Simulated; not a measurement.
# AlClF2H2O: two geometries relaxed

Are the two ends of the reaction (ligand exchange) separate minima, and which lies lower? Each is relaxed from a guess. Meant to form: Al1–O5, H7–Cl2; to break: Al1–Cl2, H7–O5. The start is a guess near the saddle point, from which both ends are pulled out.

Method: RKS B3LYP-D4/def2-SVP.

**1. The structure to begin with**

Bond lengths: Al1–Cl2 2.580 Å, Al1–F3 1.690 Å, Al1–F4 1.690 Å, Al1–O5 2.080 Å, O5–H6 1.010 Å. Angles: Cl2–Al1–F3 120.0°, Cl2–Al1–F4 120.0°, Cl2–Al1–O5 71.6°, F3–Al1–F4 120.0°, F3–Al1–O5 97.0°, F4–Al1–O5 101.2°, Al1–O5–H6 109.5°.

Structure file:

```xyz
7

Al    0.0000    0.0000    0.0000
Cl    0.0000    0.0000    2.5800
F     1.4635    0.0000   -0.8450
F    -1.4635    0.0000   -0.8450
O     0.0869   -1.9720    0.6559
H    -0.4595   -2.5566    0.0397
H     0.0622   -1.4098    1.8287
```

**2. A restrained relaxation towards end A**

Springs on the bonds that form and break draw the guess towards this end; the thresholds are loose.

input.yaml reads:

```yaml
crystal:
  periodic: [false, false, false]
  atoms:
    - { symbol: Al, position_ang: [0.0, 0.0, 0.0] }
    - { symbol: Cl, position_ang: [0.0, 0.0, 2.58] }
    - { symbol: F, position_ang: [1.4635, 0.0, -0.845] }
    - { symbol: F, position_ang: [-1.4635, 0.0, -0.845] }
    - { symbol: O, position_ang: [0.0869, -1.972, 0.6559] }
    - { symbol: H, position_ang: [-0.4595, -2.5566, 0.0397] }
    - { symbol: H, position_ang: [0.0622, -1.4098, 1.8287] }
basis:
  gaussian: { orbitals: def2-SVP }
hamiltonian:
  xc: b3lyp
  dispersion: d4
relax:
  f_tol: 0.15
  max_steps: 25
  restrain:
    - { distance: [0, 4], at: 2.98, k: 30.0 }
    - { distance: [6, 1], at: 2.57, k: 30.0 }
    - { distance: [0, 1], at: 2.23, k: 30.0 }
    - { distance: [6, 4], at: 1.01, k: 30.0 }
```

Command:

```bash
dft run input.yaml --threads 2 --pin off --max-ram 3072MiB --backend cpu --events-out ev --progress --plain --runs-dir out
```

The log of the run, cut to the lines that bear on the results:

```text
Warning: RAYON_NUM_THREADS=2 ignored (pool sized by the plan → 2); use --threads N
[...]
Functional definition: B3LYP
[...]
861 factors; integrals over basis functions are off by at most 4.3e-4 eV
[...]
mean field -26626.74101560 eV, -978.5146840700 hartree, gradient 1.2e-5 eV, S^2 0.000000; 0 other end points of the search recorded, 0 dependent functions left out
[...]
reference -26626.74125472 eV, -978.5146928576 hartree; 29, 29 occupied and 59, 59 virtual orbitals, 861 factors
relax step   1: F+E_penalty+E_count = -26626.95364341 eV  Δ(F+E_penalty+E_count) = +0.000e0 eV  max|allowed force component| = 3.799e0 eV/Å  E_restraint = 29.40647292 eV  max|allowed force component, restraints' pulls added| = 3.052e1 eV/Å  Δτ_max = 0.0000 Å  (28 SCF iters, accepted)
[...]
relax step   3: F+E_penalty+E_count = -26627.05351214 eV  Δ(F+E_penalty+E_count) = -2.290e-1 eV  max|allowed force component| = 2.687e0 eV/Å  E_restraint = 4.68667499 eV  max|allowed force component, restraints' pulls added| = 1.080e1 eV/Å  Δτ_max = 0.1948 Å  (29 SCF iters, accepted)
[...]
relax step   5: F+E_penalty+E_count = -26627.88078186 eV  Δ(F+E_penalty+E_count) = -4.532e-1 eV  max|allowed force component| = 1.374e0 eV/Å  E_restraint = 0.07002288 eV  max|allowed force component, restraints' pulls added| = 2.002e0 eV/Å  Δτ_max = 0.1948 Å  (28 SCF iters, accepted)
[...]
relax step  10: F+E_penalty+E_count = -26628.20546791 eV  Δ(F+E_penalty+E_count) = -1.734e-3 eV  max|allowed force component| = 1.444e0 eV/Å  E_restraint = 0.04433539 eV  max|allowed force component, restraints' pulls added| = 1.091e-2 eV/Å  Δτ_max = 0.0406 Å  (27 SCF iters, accepted)
  distance Al 0 - O 4 = 2.9543 Å
  distance H 6 - Cl 1 = 2.5734 Å
  distance Al 0 - Cl 1 = 2.1880 Å
  distance H 6 - O 4 = 0.9872 Å
861 factors; integrals over basis functions are off by at most 9.9e-4 eV
[...]
mean field -26627.99170890 eV, -978.5606462009 hartree, gradient 7.7e-6 eV, S^2 0.000000; 1 other end points of the search recorded, 0 dependent functions left out
[...]
reference -26627.99195308 eV, -978.5606551743 hartree; 29, 29 occupied and 59, 59 virtual orbitals, 861 factors
Total energy: -26628.20571209 eV, -978.5685106733 hartree
Atom 0 at     0.077361     0.334720    -0.022770 Å, force    -0.043115    -0.709212     1.443557 eV/Å
Atom 1 at    -0.020324     0.388824     2.162357 Å, force     0.054513     0.062633    -1.246511 eV/Å
Atom 2 at     1.504778     0.645218    -0.786192 Å, force    -0.002822     0.002770     0.007737 eV/Å
Atom 3 at    -1.338567     0.241301    -0.865816 Å, force     0.005195    -0.004759     0.005931 eV/Å
Atom 4 at     0.137082    -2.522424     0.726277 Å, force    -0.061756     1.020839     0.431473 eV/Å
Atom 5 at    -0.741940    -2.899094     0.571997 Å, force    -0.006230     0.003821    -0.002854 eV/Å
Atom 6 at     0.071210    -2.126946     1.628447 Å, force     0.054215    -0.376091    -0.639334 eV/Å
Dipole moment:    -0.292161    -0.249582     0.222606 e Å
```

Run time: 27 s. Hardware: 2 threads of Arm Neoverse V1, shared host; peak memory 0.18 GiB.

Step by step:

| step | energy from step 1 (eV) | largest force component (eV/Å) |
| --- | --- | --- |
| 1 | 0.0000 | 3.7994 |
| 2 | 0.1291 | 3.1473 |
| 3 | -0.0999 | 2.6875 |
| 4 | -0.4740 | 2.3243 |
| 5 | -0.9271 | 1.3739 |
| 6 | -1.1012 | 1.2596 |
| 7 | -1.1388 | 1.8288 |
| 8 | -1.2375 | 1.5319 |
| 9 | -1.2501 | 1.4701 |
| 10 | -1.2518 | 1.4436 |

Step 1 is the start. Energies and forces in the table leave out the springs, which the log lists apart; the run stops on the force with the springs' pull added.

After: Bond lengths: Al1–Cl2 2.188 Å, Al1–F3 1.648 Å, Al1–F4 1.651 Å, O5–H6 0.969 Å, O5–H7 0.987 Å. Angles: Cl2–Al1–F3 119.8°, Cl2–Al1–F4 118.2°, F3–Al1–F4 121.1°, H6–O5–H7 103.9°.

Pairs that crossed the distance rule for bonds on the way: came closer O5–H7; moved apart Al1–O5.

**3. End point A**

It starts where the restrained run ended.

input.yaml reads:

```yaml
crystal:
  periodic: [false, false, false]
  atoms:
    - { symbol: Al, position_ang: [0.077361, 0.33472, -0.02277] }
    - { symbol: Cl, position_ang: [-0.020324, 0.388824, 2.162357] }
    - { symbol: F, position_ang: [1.504778, 0.645218, -0.786192] }
    - { symbol: F, position_ang: [-1.338567, 0.241301, -0.865816] }
    - { symbol: O, position_ang: [0.137082, -2.522424, 0.726277] }
    - { symbol: H, position_ang: [-0.74194, -2.899094, 0.571997] }
    - { symbol: H, position_ang: [0.07121, -2.126946, 1.628447] }
basis:
  gaussian: { orbitals: def2-SVP }
hamiltonian:
  xc: b3lyp
  dispersion: d4
relax:
  f_tol: 0.03
  max_steps: 50
```

Command:

```bash
dft run input.yaml --threads 2 --pin off --max-ram 3072MiB --backend cpu --events-out ev --progress --plain --runs-dir out
```

The log of the run, cut to the lines that bear on the results:

```text
Warning: RAYON_NUM_THREADS=2 ignored (pool sized by the plan → 2); use --threads N
[...]
[... 1 set-up line as earlier in the session ...]
[...]
867 factors; integrals over basis functions are off by at most 5.3e-4 eV
[...]
mean field -26627.99171193 eV, -978.5606463124 hartree, gradient 1.3e-5 eV, S^2 0.000000; 0 other end points of the search recorded, 0 dependent functions left out
[...]
reference -26627.99195444 eV, -978.5606552246 hartree; 29, 29 occupied and 59, 59 virtual orbitals, 867 factors
relax step   1: F+E_penalty+E_count = -26628.20547094 eV  Δ(F+E_penalty+E_count) = +0.000e0 eV  max|allowed force component| = 1.443e0 eV/Å  Δτ_max = 0.0000 Å  (25 SCF iters, accepted)
[...]
relax step   4: F+E_penalty+E_count = -26629.09636330 eV  Δ(F+E_penalty+E_count) = -3.192e-1 eV  max|allowed force component| = 1.203e0 eV/Å  Δτ_max = 0.1940 Å  (28 SCF iters, accepted)
[...]
mean field -26629.00979898 eV, -978.5980603214 hartree, gradient 7.0e-6 eV, S^2 0.000000; 1 other end points of the search recorded, 0 dependent functions left out
[...]
reference -26629.01003042 eV, -978.5980688265 hartree; 29, 29 occupied and 59, 59 virtual orbitals, 867 factors
Total energy: -26629.23086549 eV, -978.6061843657 hartree
Atom 0 at     0.063874    -0.072235     0.201190 Å, force     0.002541     0.013267    -0.004754 eV/Å
Atom 1 at    -0.022178     0.632569     2.195136 Å, force    -0.001139    -0.003440     0.011495 eV/Å
Atom 2 at     1.445310     0.246793    -0.664780 Å, force     0.000121    -0.008318    -0.001415 eV/Å
Atom 3 at    -1.370321    -0.159847    -0.653320 Å, force     0.006074    -0.012991     0.000423 eV/Å
Atom 4 at     0.122242    -1.988134     0.598146 Å, force    -0.026730     0.009087    -0.012765 eV/Å
Atom 5 at    -0.632376    -2.440609     0.182658 Å, force     0.014191     0.002810     0.010604 eV/Å
Atom 6 at     0.083049    -2.156939     1.555270 Å, force     0.004942    -0.000416    -0.003588 eV/Å
Dipole moment:    -0.220510    -1.036132     0.327981 e Å
```

Run time: 30 s. Hardware: 2 threads of Arm Neoverse V1, shared host; peak memory 0.18 GiB.

Relaxation path:

| step | energy from step 1 (eV) | largest force component (eV/Å) |
| --- | --- | --- |
| 1 | 0.0000 | 1.4435 |
| 2 | -0.2675 | 1.1433 |
| 3 | -0.5717 | 1.4546 |
| 4 | -0.8909 | 1.2026 |
| 5 | -0.9769 | 0.5844 |
| 6 | -1.0077 | 0.2245 |
| 7 | -1.0188 | 0.1297 |
| 8 | -1.0198 | 0.2635 |
| 9 | -1.0232 | 0.1063 |
| 10 | -1.0242 | 0.0565 |
| 11 | -1.0250 | 0.0356 |
| 12 | -1.0252 | 0.0267 |

Step 1 is the start.

After: Bond lengths: Al1–Cl2 2.117 Å, Al1–F3 1.661 Å, Al1–F4 1.672 Å, Al1–O5 1.957 Å, O5–H6 0.973 Å, O5–H7 0.973 Å. Angles: Cl2–Al1–F3 117.4°, Cl2–Al1–F4 117.7°, Cl2–Al1–O5 97.8°, F3–Al1–F4 117.2°, F3–Al1–O5 105.6°, F4–Al1–O5 94.5°, Al1–O5–H6 110.2°, Al1–O5–H7 111.6°, H6–O5–H7 108.0°.

Pairs that crossed the distance rule for bonds on the way: came closer Al1–O5.

(Continued in part 2 of 2.)
